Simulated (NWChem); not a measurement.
# C3H4F2; SMILES FC(F)=CC

Results from NWChem. Pople sets run with spherical d functions. Geometry: optimised at PBE-D3(BJ)/def2-SVP. COSMO at M05-2X/6-31G*, default radii, gas-phase geometry; f = (ε − 1)/ε scales the surface charges.

```csv
row,f,electrostatic solvation energy (kcal/mol)
ε = 2.0,0.5000,-0.73
ε = 2.4,0.5833,-0.86
ε = 3.9,0.7436,withheld
ε = 11.7,0.9145,-1.41
ε = 78.4,0.9872,-1.53
```

### Question
Fit a straight line of the last column on the one before it, predict the withheld value, and compare with the run.

### Answer

1. Means of the 4 shown rows: x = 0.74625, y = -1.133. Slope Σ(x − x̄)(y − ȳ)/Σ(x − x̄)² = -0.2860/0.1736 = -1.648; intercept 0.097.
2. The shown rows scatter about the line by 0.003 (root mean square); the largest residual is 0.00, at ε = 2.4.
3. At x = 0.7436 (ε = 3.9; inside the shown range) the line gives -1.13.
4. The run gives -1.12, +0.01 from the line.
